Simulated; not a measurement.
# YHO: the cost of one run

Computed with an electronic-structure code (DFT PBEsol, scalar-relativistic, plane waves, PAW, unless a step's input says otherwise).

### Step 1. The starting structure

It takes space group P-6m2 (No. 187, hexagonal). Conventional cell: a = 3.841 Å, b = 3.841 Å, c = 3.916 Å, α = 90.00°, β = 90.00°, γ = 120.00°. Y (site symmetry -6m2) is surrounded by 3 H at 2.22 Å and 6 Se at 2.96 Å. H (site symmetry -6m2) is surrounded by 3 Y at 2.22 Å. Se (site symmetry -6m2) has 6 Y at 2.96 Å and 6 H at 2.96 Å as nearest neighbours.

Structure file:

```
CELL_PARAMETERS angstrom
3.84093 0.00000 0.00000
-1.92047 3.32634 0.00000
0.00000 0.00000 3.91555
ATOMIC_POSITIONS crystal
Y 0.00000 0.00000 0.00000
H 0.33333 0.66667 0.00000
Se 0.66667 0.33333 0.50000
```

The structure comes from the Materials Project (structure only).

### Step 2. One element swapped, cell strained: Se → O, first probe

Against the listed cell: O takes all sites of Se, and lengths are scaled by 0.905 as a first guess of the size; strain xx, yy, zz, yz, xz, xy = -2.2, -2.2, -2.2, +0.0, +0.0, +0.0 %.

Input file input.yaml:

```yaml
crystal:
  lattice:
    - [3.3996886357, 0.0, 0.0]
    - [-1.6998443178, 2.9442167235, 0.0]
    - [0.0, 0.0, 3.4657347861]
  atoms:
    - { symbol: "Y", position: [0.0, 0.0, 0.0] }
    - { symbol: H, position: [0.33333333, 0.66666667, 0.0] }
    - { symbol: O, position: [0.66666667, 0.33333333, 0.5] }
basis:
  ecutwfc: 420
kpoints:
  mp_grid: { grid: [6, 6, 6] }
hamiltonian:
  xc: pbesol
scf:
  occupations: { method: gaussian, width: 0.1 }
output:
  forces: true
  stress: true
  eigenvalues: true
```

Q: Estimate wall time and peak memory on 1 thread of an Arm CPU, shared host.

About 1.1 s, with a peak of 0.28 GiB.
